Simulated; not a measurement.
# interstitial H in Li: molecular dynamics, part 2 of 3

Aim: see whether the interstitial stays in its void or moves on. The start is relaxed first. Runs: 300 steps of 0.5 fs under a Nosé-Hoover thermostat at 900 K; 300 steps of 0.5 fs under a Nosé-Hoover thermostat at 1260 K. The host cell (bcc) has 16 atoms; the extra atom is the last.

DFT LDA, plane waves, PAW, scalar-relativistic, no spin polarisation. The steps go on from the part before.

## Step 5: Frames and traces

One step in 12; energies are changes from step 0; msd is the mean square displacement from the start, the centre of mass held:

| time (fs) | T (K) | potential energy change (meV/atom) | conserved energy change (meV/atom) | msd H (Å²) | msd Li (Å²) |
| --- | --- | --- | --- | --- | --- |
| 0.0 | 900 | 0.0 | 0.00 | 0.000 | 0.000 |
| 6.0 | 809 | 11.2 | 0.01 | 0.071 | 0.011 |
| 12.0 | 693 | 25.5 | 0.01 | 0.138 | 0.040 |
| 18.0 | 565 | 41.8 | 0.00 | 0.170 | 0.082 |
| 24.0 | 421 | 60.6 | 0.02 | 0.196 | 0.131 |
| 30.0 | 407 | 64.1 | 0.01 | 0.248 | 0.178 |
| 36.0 | 362 | 71.9 | 0.01 | 0.551 | 0.221 |
| 42.0 | 345 | 76.8 | 0.02 | 1.013 | 0.258 |
| 48.0 | 393 | 74.9 | 0.01 | 1.566 | 0.288 |
| 54.0 | 447 | 73.7 | 0.00 | 2.248 | 0.313 |
| 60.0 | 406 | 84.7 | 0.02 | 2.599 | 0.329 |
| 66.0 | 453 | 85.9 | 0.03 | 2.018 | 0.334 |
| 72.0 | 601 | 77.2 | 0.01 | 1.646 | 0.327 |
| 78.0 | 874 | 57.6 | -0.01 | 1.591 | 0.317 |
| 84.0 | 920 | 70.1 | 0.05 | 1.755 | 0.311 |
| 90.0 | 1193 | 56.2 | 0.00 | 1.534 | 0.320 |
| 96.0 | 1282 | 68.0 | 0.04 | 1.247 | 0.344 |
| 102.0 | 1294 | 87.6 | 0.04 | 1.088 | 0.386 |
| 108.0 | 1350 | 100.5 | 0.04 | 0.914 | 0.445 |
| 114.0 | 1340 | 119.5 | 0.04 | 0.893 | 0.519 |
| 120.0 | 1296 | 140.1 | 0.04 | 1.053 | 0.604 |
| 126.0 | 1256 | 157.6 | 0.04 | 1.424 | 0.690 |
| 132.0 | 1252 | 168.7 | 0.05 | 1.953 | 0.771 |
| 138.0 | 1389 | 161.4 | 0.03 | 2.276 | 0.846 |
| 144.0 | 1451 | 161.2 | 0.05 | 2.153 | 0.926 |
| 150.0 | 1399 | 172.1 | 0.02 | 1.548 | 1.017 |

time (fs), T (K) and a bar:
```
      0.0        900 ###############
      6.5        797 ############
     13.0        677 #########
     19.5        518 #####
     26.0        414 ##
     32.5        392 #
     39.0        339 
     45.5        375 #
     52.0        435 ###
     58.5        408 ##
     65.0        445 ###
     71.5        589 #######
     78.5        899 ###############
     85.0        924 ################
     91.5       1246 #########################
     98.0       1278 ##########################
    104.5       1321 ###########################
    111.0       1354 ############################
    117.5       1315 ###########################
    124.0       1268 #########################
    130.5       1242 #########################
    137.0       1366 ############################
    143.5       1443 ##############################
    150.0       1399 #############################
```

Pair distribution over the second half of the run:

| r (Å) | g Li–Li | g Li–H |
| --- | --- | --- |
| 0.68 | 0.00 | 0.00 |
| 0.84 | 0.00 | 0.00 |
| 1.00 | 0.00 | 0.00 |
| 1.16 | 0.00 | 0.00 |
| 1.32 | 0.00 | 0.11 |
| 1.48 | 0.00 | 0.67 |
| 1.64 | 0.00 | 1.59 |
| 1.80 | 0.00 | 2.26 |
| 1.96 | 0.05 | 3.18 |
| 2.12 | 0.04 | 2.38 |
| 2.28 | 0.13 | 1.22 |
| 2.44 | 0.56 | 0.52 |
| 2.60 | 1.24 | 0.44 |
| 2.76 | 1.95 | 0.71 |
| 2.92 | 2.74 | 0.64 |
| 3.08 | 2.25 | 0.30 |
| 3.24 | 1.72 | 0.32 |
| 3.40 | 1.28 | 0.71 |

First peaks of g(r) (not always the tallest), and, where a minimum follows, the mean number of second-named atoms round a first-named one up to the next minimum:

| pair | peak (Å) | height | minimum (Å) | neighbours |
| --- | --- | --- | --- | --- |
| Li–Li | 2.92 | 2.7 | - | - |
| Li–H | 1.96 | 3.2 | 2.60 | 0.3 |

## Step 6: Positions and forces

Positions (Å) and forces (eV/Å):

```xyz
17
Lattice="6.980 0.000 0.000 0.000 6.980 0.000 0.000 0.000 6.980" Properties=species:S:1:pos:R:3:forces:R:3 pbc="T T T" time_fs=25.0 T=416 dE=1.0443
Li   -0.059   -0.122    0.059    0.140    0.112    0.159
Li    3.565   -0.373   -0.209   -0.457    0.197    0.226
Li   -0.308    3.534   -0.175   -0.231    0.125    0.266
Li    0.335   -0.077    3.631   -0.232    0.278   -0.256
Li    1.692    1.665    1.539   -0.008    0.043    0.274
Li    3.536    3.611   -0.141    0.548   -0.317    0.193
Li    3.120   -0.292    3.482    0.189    0.138    0.088
Li    4.962    1.442    1.915    0.173    0.066   -0.186
Li    0.067    4.007    3.393   -0.122   -0.458    0.086
Li    1.835    5.093    1.654    0.175   -0.024   -0.568
Li    1.680    2.012    5.864    0.060   -0.380   -0.682
Li    3.761    3.525    3.547   -0.175    0.058    0.076
Li    5.351    5.493    1.618   -0.139   -0.155    0.262
Li    5.489    1.380    5.331   -0.199    0.322   -0.164
Li    1.378    5.313    5.443    0.534   -0.245    0.239
Li    5.231    5.660    5.097    0.195   -0.469   -0.148
H     2.704    4.981   -0.282   -0.451    0.710    0.134
17
Lattice="6.980 0.000 0.000 0.000 6.980 0.000 0.000 0.000 6.980" Properties=species:S:1:pos:R:3:forces:R:3 pbc="T T T" time_fs=50.0 T=412 dE=1.2607
Li    0.119   -0.205    0.203    0.316   -0.156   -0.103
Li    3.356   -0.520   -0.265   -0.036    0.400    0.046
Li   -0.674    3.684   -0.173    0.391   -0.077    0.167
Li    0.405    0.185    3.580   -0.186    0.007   -0.168
Li    1.644    1.641    1.604    0.128    0.276    0.113
Li    3.789    3.789   -0.176   -0.248   -0.143   -0.002
Li    3.012   -0.383    3.547    0.248    0.032    0.083
Li    4.886    1.204    1.897    0.103    0.389   -0.114
Li   -0.046    4.038    3.352    0.134   -0.479    0.007
Li    1.920    4.938    1.556   -0.130    0.098   -0.068
Li    1.657    2.018    5.887    0.066   -0.057   -0.475
Li    4.016    3.491    3.664   -0.296   -0.025    0.002
Li    5.385    5.639    1.737   -0.267   -0.261    0.172
Li    5.633    1.262    5.376   -0.312    0.384    0.009
Li    1.267    5.229    5.464    0.104   -0.291   -0.547
Li    5.408    5.754    4.762   -0.183   -0.272    0.247
H     1.722    5.711   -0.061    0.167    0.176    0.632
17
Lattice="6.980 0.000 0.000 0.000 6.980 0.000 0.000 0.000 6.980" Properties=species:S:1:pos:R:3:forces:R:3 pbc="T T T" time_fs=75.0 T=705 dE=1.2022
Li    0.328   -0.281    0.357   -0.098   -0.007   -0.127
Li    3.167   -0.294   -0.287    0.180    0.104    0.159
Li   -0.771    3.802    0.005    0.678   -0.187    0.123
Li    0.291    0.513    3.376   -0.179   -0.416    0.173
Li    1.718    1.852    1.768    0.353    0.226   -0.330
Li    3.848    3.947   -0.207   -0.497   -0.106   -0.084
Li    3.086   -0.438    3.699   -0.113    0.185   -0.100
Li    4.907    1.262    1.757    0.036    0.365   -0.029
Li   -0.091    3.612    3.303    0.051   -0.193   -0.007
Li    1.917    4.795    1.512    0.009   -0.486    1.243
Li    1.688    1.939    5.456    0.026    0.104    0.032
Li    4.040    3.423    3.808   -0.354   -0.129   -0.142
Li    5.208    5.583    2.021   -0.035   -0.127   -0.322
Li    5.531    1.452    5.421   -0.125   -0.060    0.017
Li    1.370    4.990    5.395    0.072    0.104    0.116
Li    5.524    5.619    4.583    0.055    0.117    0.658
H     1.817    5.650    0.285   -0.059    0.505   -1.381
17
Lattice="6.980 0.000 0.000 0.000 6.980 0.000 0.000 0.000 6.980" Properties=species:S:1:pos:R:3:forces:R:3 pbc="T T T" time_fs=100.0 T=1280 dE=1.4011
Li    0.390   -0.319    0.425    0.144    0.067   -0.138
Li    3.276    0.196   -0.286   -0.216   -0.518    0.267
Li   -0.298    3.778    0.343   -0.035   -0.238   -0.172
Li   -0.009    0.558    3.203    0.084   -0.783    0.039
Li    2.131    2.257    1.714    0.010   -0.630   -0.143
Li    3.520    4.038   -0.316    0.077    0.111    0.273
Li    3.126   -0.337    3.814   -0.009    0.258   -0.181
Li    4.965    1.688    1.537   -0.078   -0.007    0.093
Li   -0.130    2.909    3.238   -0.244    0.949    0.060
Li    1.851    4.669    1.903   -0.064    0.449    0.648
Li    1.755    1.909    4.887   -0.130   -0.131    0.456
Li    3.762    3.231    3.862    0.225    0.124   -0.263
Li    4.919    5.359    2.143    0.133   -0.095   -0.289
Li    5.266    1.704    5.502    0.244   -0.052   -0.033
Li    1.520    4.661    5.051   -0.188    0.341   -0.020
Li    5.680    5.491    4.918   -0.081   -0.038    0.137
H     2.072    5.524    0.476    0.129    0.192   -0.733
17
Lattice="6.980 0.000 0.000 0.000 6.980 0.000 0.000 0.000 6.980" Properties=species:S:1:pos:R:3:forces:R:3 pbc="T T T" time_fs=125.0 T=1262 dE=2.6335
Li    0.588   -0.304    0.354    0.053    0.142   -0.050
Li    3.282    0.402   -0.100    0.129   -0.635   -0.021
Li    0.369    3.541    0.624   -0.167   -0.033   -0.361
Li   -0.367   -0.021    3.037   -0.042    0.024    0.173
Li    2.636    2.325    1.517   -0.833   -0.149    0.335
Li    3.107    4.262   -0.291    0.168    0.211   -0.007
Li    3.194   -0.003    3.782    0.494   -0.186   -0.176
Li    5.010    2.244    1.312    0.323   -0.358   -0.073
Li   -0.357    2.726    3.218    0.037    0.445    0.071
Li    1.771    5.012    2.561    0.378    0.408   -1.680
Li    1.685    1.771    4.569   -0.475   -0.133    0.644
Li    3.610    3.075    3.721    0.543    0.248    0.138
Li    4.625    5.000    1.992    0.070    0.183   -0.263
Li    5.115    1.987    5.576    0.263   -0.019   -0.025
Li    1.480    4.445    4.457   -0.484    0.066    1.397
Li    5.825    5.294    5.535   -0.228   -0.149   -0.185
H     3.124    5.755    0.992   -0.229   -0.066    0.083
17
Lattice="6.980 0.000 0.000 0.000 6.980 0.000 0.000 0.000 6.980" Properties=species:S:1:pos:R:3:forces:R:3 pbc="T T T" time_fs=150.0 T=1399 dE=2.9250
Li    0.840   -0.160    0.216   -0.329    0.068    0.008
Li    3.413    0.160    0.115    1.025    1.116   -0.887
Li    0.913    3.229    0.639   -0.817    0.259   -0.282
Li   -0.810   -0.779    2.971    0.177    0.234    0.108
Li    2.664    2.180    1.546    0.194   -0.258    0.423
Li    2.791    4.690   -0.235    0.236   -0.224   -0.425
Li    3.642    0.282    3.614    0.162   -0.030    0.245
Li    5.276    2.575    1.000    0.068   -0.673    0.191
Li   -0.593    2.980    3.234    0.237   -0.046   -0.169
Li    1.899    5.726    2.359    0.073   -0.302   -0.101
Li    1.257    1.462    4.738    0.035   -0.127    0.113
Li    3.804    3.133    3.650   -0.451    0.435    0.294
Li    4.446    4.699    1.658   -0.268    0.622    0.002
Li    5.170    2.276    5.634    0.069   -0.318   -0.157
Li    1.087    4.314    4.614    0.213    0.193    0.058
Li    5.810    4.950    6.120   -0.030    0.117   -0.173
H     2.871    6.030    0.918   -0.594   -1.067    0.751
```

Reading of run 1. Against a set 900 K the second half averages 1248 K, going from 705 to 1399 K over that half. The conserved energy strays from its start by at most 0.07 meV/atom, under 0.1 % of the mean kinetic energy, which is good for a step of 0.5 fs. The atom that moves most swings out by 1.62 Å (the median distance to the nearest neighbour, bonds to H left out, is 2.97 Å), and none ends a neighbour distance from its start. The interstitial H17 strays up to 1.63 Å from where this run began and ends 1.26 Å from it (the host's drift taken out).

## Step 7: Run 2

300 steps of 0.5 fs under a Nosé-Hoover thermostat at 1260 K, starting from the last frame of an earlier run, with new velocities.

File input.yaml:

```yaml
accuracy: low
crystal:
  lattice:
    - [6.98, 0.0, 0.0]
    - [0.0, 6.98, 0.0]
    - [0.0, 0.0, 6.98]
  atoms:
    - { symbol: Li, position: [0.12036252, -0.02284578, 0.03095922] }
    - { symbol: Li, position: [0.48898388, 0.02284901, 0.01643096] }
    - { symbol: Li, position: [0.13080523, 0.46263485, 0.09159882] }
    - { symbol: Li, position: [-0.1160306, -0.11156987, 0.42567235] }
    - { symbol: Li, position: [0.38161887, 0.31229794, 0.22146159] }
    - { symbol: Li, position: [0.39980141, 0.67192063, -0.03367973] }
    - { symbol: Li, position: [0.52174243, 0.04038907, 0.51775368] }
    - { symbol: Li, position: [0.75592162, 0.36897552, 0.14328989] }
    - { symbol: Li, position: [-0.08494394, 0.42699141, 0.46335855] }
    - { symbol: Li, position: [0.27208513, 0.8202662, 0.33801812] }
    - { symbol: Li, position: [0.18004082, 0.20953219, 0.67883803] }
    - { symbol: Li, position: [0.54495251, 0.44882146, 0.52287071] }
    - { symbol: Li, position: [0.63699393, 0.67313421, 0.23752102] }
    - { symbol: Li, position: [0.74068451, 0.3261529, 0.80711188] }
    - { symbol: Li, position: [0.15580254, 0.61805765, 0.66105103] }
    - { symbol: Li, position: [0.83239181, 0.7091733, 0.87679267] }
    - { symbol: H, position: [0.41131348, 0.86386688, 0.13157996] }
basis:
  ecutwfc: 420.0
kpoints:
  mp_grid: { grid: [2, 2, 2] }
hamiltonian:
  xc: lda
scf:
  occupations: { method: fermi_dirac, width: 0.1 }
  lower_state_search: "off"
md:
  timestep: 0.5
  n_steps: 300
  ensemble: nvt_nose_hoover
  temperature: 1260.0
  initial_velocities: maxwell_boltzmann
  seed: 44633
  nose_hoover: { tau: 50.0, chain_length: 5 }
```

The run is started by

```console
dft run input.yaml --threads 1 --pin off --max-ram 3072MiB --backend cpu --events-out ev --progress --plain --runs-dir out
```

The program printed, shortened:

```text
Warning: md: disabling space-group detection — thermal motion breaks the input geometry's symmetry, so no spatial operation reduces the k-mesh or symmetrises the density; time reversal is kept, so that k and −k are solved as one point where they differ and the mesh holds both, and exact [...]
Warning: RAYON_NUM_THREADS=1 ignored (pool sized by the plan → 1); use --threads N
[...]
Pseudopotentials: kind: paw
Pseudopotential: Li, paw, valence charge 3, recommended cutoff 420 eV (normal), Li.paw
Pseudopotential: H, paw, valence charge 1, recommended cutoff 420 eV (normal), H.paw
[...]
md step    30: t =    15.00 fs  T =  1255.4 K  F+E_penalty+E_count = -3239.18751223 eV  E_kin = 2.596364 eV  conserved = -3236.58981815 eV  (6 SCF iters)
[...]
md step    40: t =    20.00 fs  T =  1365.9 K  F+E_penalty+E_count = -3239.41847305 eV  E_kin = 2.824986 eV  conserved = -3236.59055100 eV  (6 SCF iters)
md step    41: t =    20.50 fs  T =  1371.6 K  F+E_penalty+E_count = -3239.43041834 eV  E_kin = 2.836600 eV  conserved = -3236.59053148 eV  (3 SCF iters)
md step    42: t =    21.00 fs  T =  1374.9 K  F+E_penalty+E_count = -3239.43775306 eV  E_kin = 2.843565 eV  conserved = -3236.59049767 eV  (3 SCF iters)
```

## Step 8: The output, continued: dynamics from the last frame of the run before

The log, continued, shortened:

```text
md step    43: t =    21.50 fs  T =  1376.2 K  F+E_penalty+E_count = -3239.44086200 eV  E_kin = 2.846260 eV  conserved = -3236.59045458 eV  (3 SCF iters)
[...]
md step    62: t =    31.00 fs  T =  1358.1 K  F+E_penalty+E_count = -3239.42122425 eV  E_kin = 2.808767 eV  conserved = -3236.59033068 eV  (2 SCF iters)
[...]
  atom   4  Li    -0.26627679     0.31021278     0.43182457
  atom   5  Li    -0.45507580    -0.38180616    -0.42450718
  atom   6  Li    -0.01043004     0.06575989    -0.30296384
  atom   7  Li    -0.15117987     0.49381541     0.33357250
  atom   8  Li     0.30452229     0.08782172     0.33192357
[...]
--- MD trajectory: 300 steps, t = 0.0 → 150.0 fs ---
  final state: T = 1841.0 K   F+E_penalty+E_count = -3238.61293028 eV   E_kin = 3.807451 eV
  conserved energy: peak-to-peak 1.736e-3 eV (1.021e-4 eV/atom) over 150.0 fs
```

Wall time 8.8 min (1 thread of Intel Xeon Platinum 8488C (Sapphire Rapids), shared host); peak memory 0.55 GiB.

## Step 9: What the atoms did

One step in 22; energies are changes from step 0; msd is the mean square displacement from the start, the centre of mass held:

| time (fs) | T (K) | potential energy change (meV/atom) | conserved energy change (meV/atom) | msd H (Å²) | msd Li (Å²) |
| --- | --- | --- | --- | --- | --- |
| 0.0 | 1260 | 0.0 | 0.00 | 0.000 | 0.000 |
| 11.0 | 1285 | -3.1 | -0.03 | 0.051 | 0.052 |
| 22.0 | 1376 | -14.4 | -0.01 | 0.092 | 0.199 |
| 33.0 | 1349 | -12.5 | -0.01 | 0.463 | 0.434 |
| 44.0 | 1104 | 15.0 | -0.01 | 0.345 | 0.723 |
| 55.0 | 914 | 37.5 | 0.01 | 0.316 | 0.964 |
| 66.0 | 1167 | 9.4 | 0.00 | 0.218 | 1.117 |
| 77.0 | 1266 | 3.7 | -0.01 | 0.788 | 1.235 |
| 88.0 | 1138 | 29.7 | 0.00 | 1.675 | 1.368 |
| 99.0 | 1037 | 57.0 | 0.02 | 2.936 | 1.494 |
| 110.0 | 1463 | 26.9 | 0.01 | 5.432 | 1.602 |
| 121.0 | 1695 | 22.9 | 0.00 | 7.523 | 1.734 |
| 132.0 | 1576 | 53.7 | 0.01 | 8.850 | 1.943 |
| 143.0 | 1547 | 66.4 | 0.03 | 9.818 | 2.236 |
| 150.0 | 1841 | 34.3 | 0.02 | 11.204 | 2.464 |

time (fs), T (K) and a bar:
```
      0.0       1260 ############
      6.5       1255 ###########
     13.0       1266 ############
     19.5       1358 ###############
     26.0       1349 ##############
     32.5       1354 ##############
     39.0       1233 ###########
     45.5       1057 #####
     52.0        899 
     58.5        992 ###
     65.0       1148 ########
     71.5       1240 ###########
     78.5       1264 ############
     85.0       1192 #########
     91.5       1109 #######
     98.0       1066 #####
    104.5       1278 ############
    111.0       1493 ###################
    117.5       1662 ########################
    124.0       1682 #########################
    130.5       1599 ######################
    137.0       1478 ##################
    143.5       1570 #####################
    150.0       1841 ##############################
```

Pair distribution over the second half of the run:

| r (Å) | g Li–Li | g Li–H |
| --- | --- | --- |
| 0.68 | 0.00 | 0.00 |
| 0.84 | 0.00 | 0.00 |
| 1.00 | 0.00 | 0.00 |
| 1.16 | 0.00 | 0.00 |
| 1.32 | 0.00 | 0.14 |
| 1.48 | 0.00 | 0.61 |
| 1.64 | 0.00 | 1.70 |
| 1.80 | 0.00 | 2.15 |
| 1.96 | 0.13 | 1.79 |
| 2.12 | 0.45 | 1.86 |
| 2.28 | 0.52 | 1.35 |
| 2.44 | 0.78 | 1.47 |
| 2.60 | 1.31 | 1.10 |
| 2.76 | 2.31 | 1.35 |
| 2.92 | 2.18 | 0.68 |
| 3.08 | 1.88 | 0.56 |
| 3.24 | 1.44 | 0.69 |
| 3.40 | 1.15 | 1.21 |

First peaks of g(r) (not always the tallest), and, where a minimum follows, the mean number of second-named atoms round a first-named one up to the next minimum:

| pair | peak (Å) | height | minimum (Å) | neighbours |
| --- | --- | --- | --- | --- |
| Li–Li | 2.84 | 2.4 | - | - |
| Li–H | 1.72 | 2.2 | 3.08 | 0.4 |

[end of part 2 of 3]
